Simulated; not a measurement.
# Filling a parabolic well with ω = 4.31 hartree*, with a point charge of +1 at the centre: electrons 10 to 14

Aim: add electrons one at a time to a parabolic well with ω = 4.31 hartree*, with a point charge of +1 at the centre, try the lowest free levels for each, keep the configuration of least energy, and see where shells close.

The numbers are computed with a radial solver (version 2): non-relativistic spin-polarised Kohn-Sham, PBE, spherically averaged shells.

## Step 1: What is given

| Quantity | Value |
| --- | --- |
| well | a parabolic well with ω = 4.31 hartree*, with a point charge of +1 at the centre |
| functional | PBE |
| levels | named by radial order: 1s, 1p, 1d, 2s, 1f and so on |
| units | effective atomic units, hartree* and bohr* |
| configuration carried in | 1s2 1p6 2s(up 1, down 0) (N = 9, energy 118.627309) |

Each count now gets its runs.

## Step 2: Electron number 10

Candidate: add 2s down. The run's settings:

```ini
kind = parabolic
xc = PBE
omega = 4.31  # hartree
z = 1  # e
electrons = 10
background = 0  # e
configuration = 1s2 1p6 2s2
```

Launch:

```
$ python run_model.py task.json out
```

task.json names the series; the program runs every candidate in turn, and a move starts from the lowest state found so far. In the records, mag is the spin moment and err the last SCF error; their hartree and bohr are effective units.

Main fields of the result record, rounded:

```text
{
  "status": "converged",
  "energy_total [hartree]": 141.354296,
  "energy_kinetic [hartree]": 46.46042,
  "energy_external [hartree]": 45.81188,
  "energy_hartree [hartree]": 58.67052,
  "energy_xc [hartree]": -9.588532,
  "energy_background [hartree]": 0.0,
  "orbitals [level, occupation, hartree, mean radius in bohr]": [
    ["1s up", 1, 16.0602, 0.582145],
    ["1p up", 3, 19.7739, 0.79485],
    ["2s up", 1, 23.1724, 0.846136],
    ["1s down", 1, 16.0602, 0.582145],
    ["1p down", 3, 19.7739, 0.79485],
    ["2s down", 1, 23.1724, 0.846136]
  ],
  "r2_mean [bohr^2]": 0.6754574,
  "mag [bohr magneton]": 0,
  "err": 7.9e-10
}
```

Candidate: add 1d up. Changed: configuration = 1s2 1p6 1d(up 1, down 0) 2s(up 1, down 0).

Result:

```text
{
  "status": "converged",
  "energy_total [hartree]": 141.503167,
  "energy_kinetic [hartree]": 46.40753,
  "energy_external [hartree]": 46.5363,
  "energy_hartree [hartree]": 58.19314,
  "energy_xc [hartree]": -9.633811,
  "energy_background [hartree]": 0.0,
  "orbitals [level, occupation, hartree, mean radius in bohr]": [
    ["1s up", 1, 15.9019, 0.574453],
    ["1p up", 3, 19.6997, 0.792753],
    ["1d up", 1, 23.3107, 0.939653],
    ["2s up", 1, 23.0194, 0.844585],
    ["1s down", 1, 16.0268, 0.5771],
    ["1p down", 3, 19.8039, 0.790015]
  ],
  "r2_mean [bohr^2]": 0.6757819,
  "mag [bohr magneton]": 2,
  "err": 6.4e-10
}
```

Candidate: add 1d down. Changed: configuration = 1s2 1p6 1d(up 0, down 1) 2s(up 1, down 0).

Result:

```text
{
  "status": "converged",
  "energy_total [hartree]": 141.556117,
  "energy_kinetic [hartree]": 46.39653,
  "energy_external [hartree]": 46.55749,
  "energy_hartree [hartree]": 58.18226,
  "energy_xc [hartree]": -9.580157,
  "energy_background [hartree]": 0.0,
  "orbitals [level, occupation, hartree, mean radius in bohr]": [
    ["1s up", 1, 15.9332, 0.572165],
    ["1p up", 3, 19.7586, 0.79149],
    ["2s up", 1, 23.0664, 0.846136],
    ["1s down", 1, 15.9899, 0.579662],
    ["1p down", 3, 19.7361, 0.791659],
    ["1d down", 1, 23.3579, 0.938095]
  ],
  "r2_mean [bohr^2]": 0.6759455,
  "mag [bohr magneton]": 0,
  "err": 5.9e-10
}
```

Candidate: move 2s up to 1d up. Changed: configuration = 1s2 1p6 1d(up 1, down 0) 2s(up 0, down 1).

Result:

```text
{
  "status": "converged",
  "energy_total [hartree]": 141.556117,
  "energy_kinetic [hartree]": 46.39653,
  "energy_external [hartree]": 46.55749,
  "energy_hartree [hartree]": 58.18226,
  "energy_xc [hartree]": -9.580157,
  "energy_background [hartree]": 0.0,
  "orbitals [level, occupation, hartree, mean radius in bohr]": [
    ["1s up", 1, 15.9899, 0.579662],
    ["1p up", 3, 19.7361, 0.791659],
    ["1d up", 1, 23.3579, 0.938095],
    ["1s down", 1, 15.9332, 0.572165],
    ["1p down", 3, 19.7586, 0.79149],
    ["2s down", 1, 23.0664, 0.846136]
  ],
  "r2_mean [bohr^2]": 0.6759455,
  "mag [bohr magneton]": 0,
  "err": 5.9e-10
}
```

Candidate: move 2s down to 1d up: the same state as a run above.

Candidate: move 2s down to 1d down: the same state as a run above.

| candidate | configuration | above the lowest (hartree*) |
| --- | --- | --- |
| add 2s down | 1s2 1p6 2s2 | lowest |
| add 1d up | 1s2 1p6 1d(up 1, down 0) 2s(up 1, down 0) | 0.149 |
| add 1d down | 1s2 1p6 1d(up 0, down 1) 2s(up 1, down 0) | 0.202 |
| move 2s up to 1d up | 1s2 1p6 1d(up 1, down 0) 2s(up 0, down 1) | 0.202 |
| move 2s down to 1d up | 1s2 1p6 1d(up 1, down 0) 2s(up 1, down 0) | 0.149 |
| move 2s down to 1d down | 1s2 1p6 1d(up 0, down 1) 2s(up 1, down 0) | 0.202 |

Kept: 1s2 1p6 2s2.

From the same record, its empty bound levels (hartree) and its density (bohr, e/bohr³):

```text
empty: [["1d up", 23.368], ["1f up", 27.066], ["2p up", 27.346], ["1g up", 30.866], ["1d down", 23.368], ["1f down", 27.066], ["2p down", 27.346], ["1g down", 30.866]]
r: [0.03287, 0.1155, 0.1981, 0.2807, 0.3633, 0.4459, 0.5285, 0.6111, 0.6937, 0.7763, 0.859, 0.9416, 1.024, 1.107, 1.189, 1.272, 1.355, 1.437, 1.52, 1.602]
n: [9.443, 7.81, 6.323, 5.059, 4.053, 3.294, 2.734, 2.306, 1.946, 1.611, 1.285, 0.9736, 0.695, 0.4632, 0.29, 0.1685, 0.09144, 0.04668, 0.02205, 0.009811]
```

## Step 3: N = 11

Candidate: add 1d up. The run's settings:

```ini
kind = parabolic
xc = PBE
omega = 4.31  # hartree
z = 1  # e
electrons = 11
background = 0  # e
configuration = 1s2 1p6 1d(up 1, down 0) 2s2
```

Main fields of the result record, rounded:

```text
{
  "status": "converged",
  "energy_total [hartree]": 165.151937,
  "energy_kinetic [hartree]": 52.17733,
  "energy_external [hartree]": 54.64496,
  "energy_hartree [hartree]": 68.92887,
  "energy_xc [hartree]": -10.59923,
  "energy_background [hartree]": 0.0,
  "orbitals [level, occupation, hartree, mean radius in bohr]": [
    ["1s up", 1, 17.0521, 0.587707],
    ["1p up", 3, 20.696, 0.801897],
    ["1d up", 1, 24.2282, 0.947345],
    ["2s up", 1, 24.0426, 0.850308],
    ["1s down", 1, 17.086, 0.585503],
    ["1p down", 3, 20.755, 0.800698],
    ["2s down", 1, 24.0899, 0.851814]
  ],
  "r2_mean [bohr^2]": 0.7104909,
  "mag [bohr magneton]": 1,
  "err": 7.1e-10
}
```

Candidate: add 1f up. Changed: configuration = 1s2 1p6 2s2 1f(up 1, down 0).

Result:

```text
{
  "status": "converged",
  "energy_total [hartree]": 168.799364,
  "energy_kinetic [hartree]": 54.42319,
  "energy_external [hartree]": 56.71905,
  "energy_hartree [hartree]": 68.13273,
  "energy_xc [hartree]": -10.47561,
  "energy_background [hartree]": 0.0,
  "orbitals [level, occupation, hartree, mean radius in bohr]": [
    ["1s up", 1, 16.9696, 0.585808],
    ["1p up", 3, 20.6351, 0.800757],
    ["2s up", 1, 23.9742, 0.850339],
    ["1f up", 1, 27.8264, 1.06576],
    ["1s down", 1, 16.988, 0.583533],
    ["1p down", 3, 20.6816, 0.798325],
    ["2s down", 1, 24.032, 0.850977]
  ],
  "r2_mean [bohr^2]": 0.7297115,
  "mag [bohr magneton]": 1,
  "err": 1.3e-09
}
```

Candidate: move 2s down to 1d up. Changed: configuration = 1s2 1p6 1d(up 2, down 0) 2s(up 1, down 0).

Result:

```text
{
  "status": "converged",
  "energy_total [hartree]": 165.249408,
  "energy_kinetic [hartree]": 52.13438,
  "energy_external [hartree]": 55.3469,
  "energy_hartree [hartree]": 68.47481,
  "energy_xc [hartree]": -10.70668,
  "energy_background [hartree]": 0.0,
  "orbitals [level, occupation, hartree, mean radius in bohr]": [
    ["1s up", 1, 16.8997, 0.579523],
    ["1p up", 3, 20.631, 0.799532],
    ["1d up", 2, 24.1819, 0.946567],
    ["2s up", 1, 23.8979, 0.849098],
    ["1s down", 1, 17.0534, 0.58037],
    ["1p down", 3, 20.7856, 0.79582]
  ],
  "r2_mean [bohr^2]": 0.7106351,
  "mag [bohr magneton]": 3,
  "err": 8.6e-10
}
```

Candidate: move 2s down to 1d down. Changed: configuration = 1s2 1p6 1d(up 1, down 1) 2s(up 1, down 0).

Result:

```text
{
  "status": "converged",
  "energy_total [hartree]": 165.365319,
  "energy_kinetic [hartree]": 52.10964,
  "energy_external [hartree]": 55.38792,
  "energy_hartree [hartree]": 68.45606,
  "energy_xc [hartree]": -10.5883,
  "energy_background [hartree]": 0.0,
  "orbitals [level, occupation, hartree, mean radius in bohr]": [
    ["1s up", 1, 16.9266, 0.577527],
    ["1p up", 3, 20.6811, 0.798555],
    ["1d up", 1, 24.2395, 0.94661],
    ["2s up", 1, 23.9357, 0.8504],
    ["1s down", 1, 17.0161, 0.582935],
    ["1p down", 3, 20.7179, 0.797482],
    ["1d down", 1, 24.2868, 0.945021]
  ],
  "r2_mean [bohr^2]": 0.7109614,
  "mag [bohr magneton]": 1,
  "err": 9.9e-10
}
```

| candidate | configuration | above the lowest (hartree*) |
| --- | --- | --- |
| add 1d up | 1s2 1p6 1d(up 1, down 0) 2s2 | lowest |
| add 1f up | 1s2 1p6 2s2 1f(up 1, down 0) | 3.65 |
| move 2s down to 1d up | 1s2 1p6 1d(up 2, down 0) 2s(up 1, down 0) | 0.0975 |
| move 2s down to 1d down | 1s2 1p6 1d(up 1, down 1) 2s(up 1, down 0) | 0.213 |

Kept: 1s2 1p6 1d(up 1, down 0) 2s2.

## Step 4: Electron number 12

Candidate: add 1d up. The run's settings:

```ini
kind = parabolic
xc = PBE
omega = 4.31  # hartree
z = 1  # e
electrons = 12
background = 0  # e
configuration = 1s2 1p6 1d(up 2, down 0) 2s2
```

Main fields of the result record, rounded:

```text
{
  "status": "converged",
  "energy_total [hartree]": 189.811395,
  "energy_kinetic [hartree]": 57.74767,
  "energy_external [hartree]": 63.72756,
  "energy_hartree [hartree]": 80.00081,
  "energy_xc [hartree]": -11.66465,
  "energy_background [hartree]": 0.0,
  "orbitals [level, occupation, hartree, mean radius in bohr]": [
    ["1s up", 1, 18.0359, 0.592905],
    ["1p up", 3, 21.6162, 0.808612],
    ["1d up", 2, 25.0908, 0.954167],
    ["2s up", 1, 24.9126, 0.854705],
    ["1s down", 1, 18.0998, 0.588796],
    ["1p down", 3, 21.7255, 0.806479],
    ["2s down", 1, 24.9989, 0.857458]
  ],
  "r2_mean [bohr^2]": 0.7418174,
  "mag [bohr magneton]": 2,
  "err": 1.1e-09
}
```

Candidate: add 1d down. Changed: configuration = 1s2 1p6 1d(up 1, down 1) 2s2.

Result:

```text
{
  "status": "converged",
  "energy_total [hartree]": 189.873817,
  "energy_kinetic [hartree]": 57.73434,
  "energy_external [hartree]": 63.7474,
  "energy_hartree [hartree]": 79.99262,
  "energy_xc [hartree]": -11.60055,
  "energy_background [hartree]": 0.0,
  "orbitals [level, occupation, hartree, mean radius in bohr]": [
    ["1s up", 1, 18.0654, 0.591001],
    ["1p up", 3, 21.6665, 0.807693],
    ["1d up", 1, 25.148, 0.954203],
    ["2s up", 1, 24.951, 0.855957],
    ["1s down", 1, 18.0654, 0.591001],
    ["1p down", 3, 21.6665, 0.807693],
    ["1d down", 1, 25.148, 0.954203],
    ["2s down", 1, 24.951, 0.855957]
  ],
  "r2_mean [bohr^2]": 0.74198,
  "mag [bohr magneton]": 0,
  "err": 1.9e-10
}
```

Candidate: add 1f up. Changed: configuration = 1s2 1p6 1d(up 1, down 0) 2s2 1f(up 1, down 0).

Result:

```text
{
  "status": "converged",
  "energy_total [hartree]": 193.408105,
  "energy_kinetic [hartree]": 59.99371,
  "energy_external [hartree]": 65.78158,
  "energy_hartree [hartree]": 79.17579,
  "energy_xc [hartree]": -11.54297,
  "energy_background [hartree]": 0.0,
  "orbitals [level, occupation, hartree, mean radius in bohr]": [
    ["1s up", 1, 17.955, 0.59102],
    ["1p up", 3, 21.5563, 0.807371],
    ["1d up", 1, 25.0409, 0.953382],
    ["2s up", 1, 24.8476, 0.854644],
    ["1f up", 1, 28.6404, 1.07217],
    ["1s down", 1, 18.0044, 0.58685],
    ["1p down", 3, 21.6541, 0.804109],
    ["2s down", 1, 24.9429, 0.856618]
  ],
  "r2_mean [bohr^2]": 0.7592862,
  "mag [bohr magneton]": 2,
  "err": 1.5e-09
}
```

Candidate: move 1d up to 1d down: the same state as a run above.

Candidate: move 2s down to 1d up. Changed: configuration = 1s2 1p6 1d(up 3, down 0) 2s(up 1, down 0).

Result:

```text
{
  "status": "converged",
  "energy_total [hartree]": 189.866561,
  "energy_kinetic [hartree]": 57.71239,
  "energy_external [hartree]": 64.41002,
  "energy_hartree [hartree]": 79.56893,
  "energy_xc [hartree]": -11.82478,
  "energy_background [hartree]": 0.0,
  "orbitals [level, occupation, hartree, mean radius in bohr]": [
    ["1s up", 1, 17.8881, 0.584328],
    ["1p up", 3, 21.5579, 0.806067],
    ["1d up", 3, 25.0521, 0.953368],
    ["2s up", 1, 24.7738, 0.85374],
    ["1s down", 1, 18.0678, 0.583575],
    ["1p down", 3, 21.7566, 0.801561]
  ],
  "r2_mean [bohr^2]": 0.741834,
  "mag [bohr magneton]": 4,
  "err": 1.1e-09
}
```

Candidate: move 2s down to 1d down. Changed: configuration = 1s2 1p6 1d(up 2, down 1) 2s(up 1, down 0).

Result:

```text
{
  "status": "converged",
  "energy_total [hartree]": 190.035969,
  "energy_kinetic [hartree]": 57.67651,
  "energy_external [hartree]": 64.46797,
  "energy_hartree [hartree]": 79.54298,
  "energy_xc [hartree]": -11.65149,
  "energy_background [hartree]": 0.0,
  "orbitals [level, occupation, hartree, mean radius in bohr]": [
    ["1s up", 1, 17.9118, 0.582531],
    ["1p up", 3, 21.6017, 0.805277],
    ["1d up", 2, 25.1018, 0.953465],
    ["2s up", 1, 24.8052, 0.85488],
    ["1s down", 1, 18.0302, 0.586146],
    ["1p down", 3, 21.6891, 0.803235],
    ["1d down", 1, 25.2069, 0.951875]
  ],
  "r2_mean [bohr^2]": 0.7422736,
  "mag [bohr magneton]": 2,
  "err": 1.2e-09
}
```

| candidate | configuration | above the lowest (hartree*) |
| --- | --- | --- |
| add 1d up | 1s2 1p6 1d(up 2, down 0) 2s2 | lowest |
| add 1d down | 1s2 1p6 1d(up 1, down 1) 2s2 | 0.0624 |
| add 1f up | 1s2 1p6 1d(up 1, down 0) 2s2 1f(up 1, down 0) | 3.60 |
| move 1d up to 1d down | 1s2 1p6 1d(up 1, down 1) 2s2 | 0.0624 |
| move 2s down to 1d up | 1s2 1p6 1d(up 3, down 0) 2s(up 1, down 0) | 0.0552 |
| move 2s down to 1d down | 1s2 1p6 1d(up 2, down 1) 2s(up 1, down 0) | 0.225 |

The series goes on from 1s2 1p6 1d(up 2, down 0) 2s2.

From the same record, its empty bound levels (hartree) and its density (bohr, e/bohr³):

```text
empty: [["1f up", 28.685], ["2p up", 29.01], ["1g up", 32.395], ["1d down", 25.216], ["1f down", 28.809], ["2p down", 29.084], ["1g down", 32.509]]
r: [0.03445, 0.121, 0.2076, 0.2942, 0.3807, 0.4673, 0.5539, 0.6404, 0.727, 0.8136, 0.9002, 0.9867, 1.073, 1.16, 1.246, 1.333, 1.42, 1.506, 1.593, 1.679]
n: [9.116, 7.468, 5.988, 4.769, 3.849, 3.201, 2.756, 2.421, 2.115, 1.789, 1.438, 1.083, 0.759, 0.4911, 0.2957, 0.1638, 0.08402, 0.04025, 0.01771, 0.007282]
```

## Step 5: 13 electrons

Candidate: add 1d up. The run's settings:

```ini
kind = parabolic
xc = PBE
omega = 4.31  # hartree
z = 1  # e
electrons = 13
background = 0  # e
configuration = 1s2 1p6 1d(up 3, down 0) 2s2
```

Main fields of the result record, rounded:

```text
{
  "status": "converged",
  "energy_total [hartree]": 215.333099,
  "energy_kinetic [hartree]": 63.17586,
  "energy_external [hartree]": 73.06149,
  "energy_hartree [hartree]": 91.87057,
  "energy_xc [hartree]": -12.77482,
  "energy_background [hartree]": 0.0,
  "orbitals [level, occupation, hartree, mean radius in bohr]": [
    ["1s up", 1, 19.0107, 0.597834],
    ["1p up", 3, 22.5321, 0.815093],
    ["1d up", 3, 25.9523, 0.960883],
    ["2s up", 1, 25.7798, 0.859236],
    ["1s down", 1, 19.1018, 0.592023],
    ["1p down", 3, 22.6857, 0.8122],
    ["2s down", 1, 25.8993, 0.863069]
  ],
  "r2_mean [bohr^2]": 0.7703073,
  "mag [bohr magneton]": 3,
  "err": 1.2e-09
}
```

Candidate: add 1d down. Changed: configuration = 1s2 1p6 1d(up 2, down 1) 2s2.

Result:

```text
{
  "status": "converged",
  "energy_total [hartree]": 215.448759,
  "energy_kinetic [hartree]": 63.15167,
  "energy_external [hartree]": 73.09827,
  "energy_hartree [hartree]": 91.85496,
  "energy_xc [hartree]": -12.65614,
  "energy_background [hartree]": 0.0,
  "orbitals [level, occupation, hartree, mean radius in bohr]": [
    ["1s up", 1, 19.037, 0.596136],
    ["1p up", 3, 22.5763, 0.814355],
    ["1d up", 2, 26.0019, 0.960972],
    ["2s up", 1, 25.8121, 0.86032],
    ["1s down", 1, 19.0671, 0.594236],
    ["1p down", 3, 22.6268, 0.813426],
    ["1d down", 1, 26.0592, 0.960995],
    ["2s down", 1, 25.8511, 0.861564]
  ],
  "r2_mean [bohr^2]": 0.7705869,
  "mag [bohr magneton]": 1,
  "err": 1.1e-09
}
```

Candidate: add 1f up. Changed: configuration = 1s2 1p6 1d(up 2, down 0) 2s2 1f(up 1, down 0).

Result:

```text
{
  "status": "converged",
  "energy_total [hartree]": 218.880718,
  "energy_kinetic [hartree]": 65.42112,
  "energy_external [hartree]": 75.09578,
  "energy_hartree [hartree]": 91.01867,
  "energy_xc [hartree]": -12.65485,
  "energy_background [hartree]": 0.0,
  "orbitals [level, occupation, hartree, mean radius in bohr]": [
    ["1s up", 1, 18.9315, 0.595964],
    ["1p up", 3, 22.4732, 0.813774],
    ["1d up", 2, 25.904, 0.959993],
    ["2s up", 1, 25.7176, 0.859103],
    ["1f up", 1, 29.4547, 1.07861],
    ["1s down", 1, 19.0089, 0.590099],
    ["1p down", 3, 22.6162, 0.809836],
    ["2s down", 1, 25.845, 0.862232]
  ],
  "r2_mean [bohr^2]": 0.7862952,
  "mag [bohr magneton]": 3,
  "err": 1.5e-09
}
```

Candidate: move 1d up to 1d down: the same state as a run above.

Candidate: move 2s down to 1d up. Changed: configuration = 1s2 1p6 1d(up 4, down 0) 2s(up 1, down 0).

Result:

```text
{
  "status": "converged",
  "energy_total [hartree]": 215.352522,
  "energy_kinetic [hartree]": 63.14662,
  "energy_external [hartree]": 73.72665,
  "energy_hartree [hartree]": 91.46002,
  "energy_xc [hartree]": -12.98077,
  "energy_background [hartree]": 0.0,
  "orbitals [level, occupation, hartree, mean radius in bohr]": [
    ["1s up", 1, 18.8667, 0.588926],
    ["1p up", 3, 22.4789, 0.81242],
    ["1d up", 4, 25.9193, 0.960076],
    ["2s up", 1, 25.6452, 0.85846],
    ["1s down", 1, 19.0702, 0.586716],
    ["1p down", 3, 22.717, 0.807247]
  ],
  "r2_mean [bohr^2]": 0.7702311,
  "mag [bohr magneton]": 5,
  "err": 1.2e-09
}
```

Candidate: move 2s down to 1d down. Changed: configuration = 1s2 1p6 1d(up 3, down 1) 2s(up 1, down 0).

Result:

```text
{
  "status": "converged",
  "energy_total [hartree]": 215.568613,
  "energy_kinetic [hartree]": 63.1015,
  "energy_external [hartree]": 73.79943,
  "energy_hartree [hartree]": 91.42732,
  "energy_xc [hartree]": -12.75963,
  "energy_background [hartree]": 0.0,
  "orbitals [level, occupation, hartree, mean radius in bohr]": [
    ["1s up", 1, 18.8879, 0.587274],
    ["1p up", 3, 22.518, 0.811757],
    ["1d up", 3, 25.9631, 0.960207],
    ["2s up", 1, 25.672, 0.859483],
    ["1s down", 1, 19.0325, 0.589295],
    ["1p down", 3, 22.6499, 0.808928],
    ["1d down", 1, 26.1182, 0.958666]
  ],
  "r2_mean [bohr^2]": 0.7707516,
  "mag [bohr magneton]": 3,
  "err": 1e-09
}
```

| candidate | configuration | above the lowest (hartree*) |
| --- | --- | --- |
| add 1d up | 1s2 1p6 1d(up 3, down 0) 2s2 | lowest |
| add 1d down | 1s2 1p6 1d(up 2, down 1) 2s2 | 0.116 |
| add 1f up | 1s2 1p6 1d(up 2, down 0) 2s2 1f(up 1, down 0) | 3.55 |
| move 1d up to 1d down | 1s2 1p6 1d(up 2, down 1) 2s2 | 0.116 |
| move 2s down to 1d up | 1s2 1p6 1d(up 4, down 0) 2s(up 1, down 0) | 0.0194 |
| move 2s down to 1d down | 1s2 1p6 1d(up 3, down 1) 2s(up 1, down 0) | 0.236 |

The series goes on from 1s2 1p6 1d(up 3, down 0) 2s2.

[end of part 1 of 2]
